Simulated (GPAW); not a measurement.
BiS:

```
CELL_PARAMETERS angstrom
2.10927 1.21779 3.50049
-2.10927 1.21779 3.50049
0.00000 -2.43558 3.50049
ATOMIC_POSITIONS crystal
Bi 0.00000 0.00000 0.00000
S 0.50000 0.50000 0.50000
```

The cell was built by a generator and needn't be a form met in nature.

```yaml
Program: GPAW 26.7.0
Task: relaxation of cell and atoms
Functional: PBE
Potentials_or_basis: GPAW PAW data sets (gpaw-data 1.2.1)
Cutoff: 600 eV
Basis: pw
k_mesh: 8 × 8 × 8
Occupations: fermi-dirac, width 0.05 eV
Spin: no spin polarisation
```

At the start: pressure -1.4 GPa; volume 26.97 Å³/atom.

Task: How do energy, volume and symmetry change on relaxing?

Result: Over 11 steps the energy falls by 59.4 meV/atom and the volume is 25.18 Å³/atom (-6.7 %); space group R-3m (No. 166, to 0.05 Å).

Step by step:
```csv
step,energy change (eV),largest force (eV/Å),pressure (GPa),volume (Å³)
1,0.0000,0.0000,-1.44,53.95
2,-0.0022,0.0000,-1.15,53.67
3,-0.0063,0.0000,0.10,52.53
4,-0.0064,0.0000,0.09,52.54
5,-0.0122,0.0000,-0.02,52.55
6,-0.0359,0.0000,-0.24,52.37
7,-0.1067,0.0000,-0.63,51.50
8,-0.0018,0.0000,-0.02,48.79
9,-0.1179,0.0000,0.22,50.39
10,-0.1188,0.0000,-0.09,50.51
11,-0.1189,0.0000,0.02,50.35
```

Final structure:
```yaml
crystal:
  lattice:
    - [1.91278, 1.10434, 3.97301]
    - [-1.91278, 1.10434, 3.97301]
    - [0.00000, -2.20868, 3.97301]
  atoms:
    - { symbol: Bi, position: [0.00000, 0.00000, 0.00000] }
    - { symbol: S, position: [0.50000, 0.50000, 0.50000] }
```

Caveat: the real-space grid changes only in steps as the cell moves.

Run time: the PBE cell relaxation behind this (2 atoms in its input) needed 6.1 min on one thread of Arm Neoverse V2. The host was shared, so the time is rough.
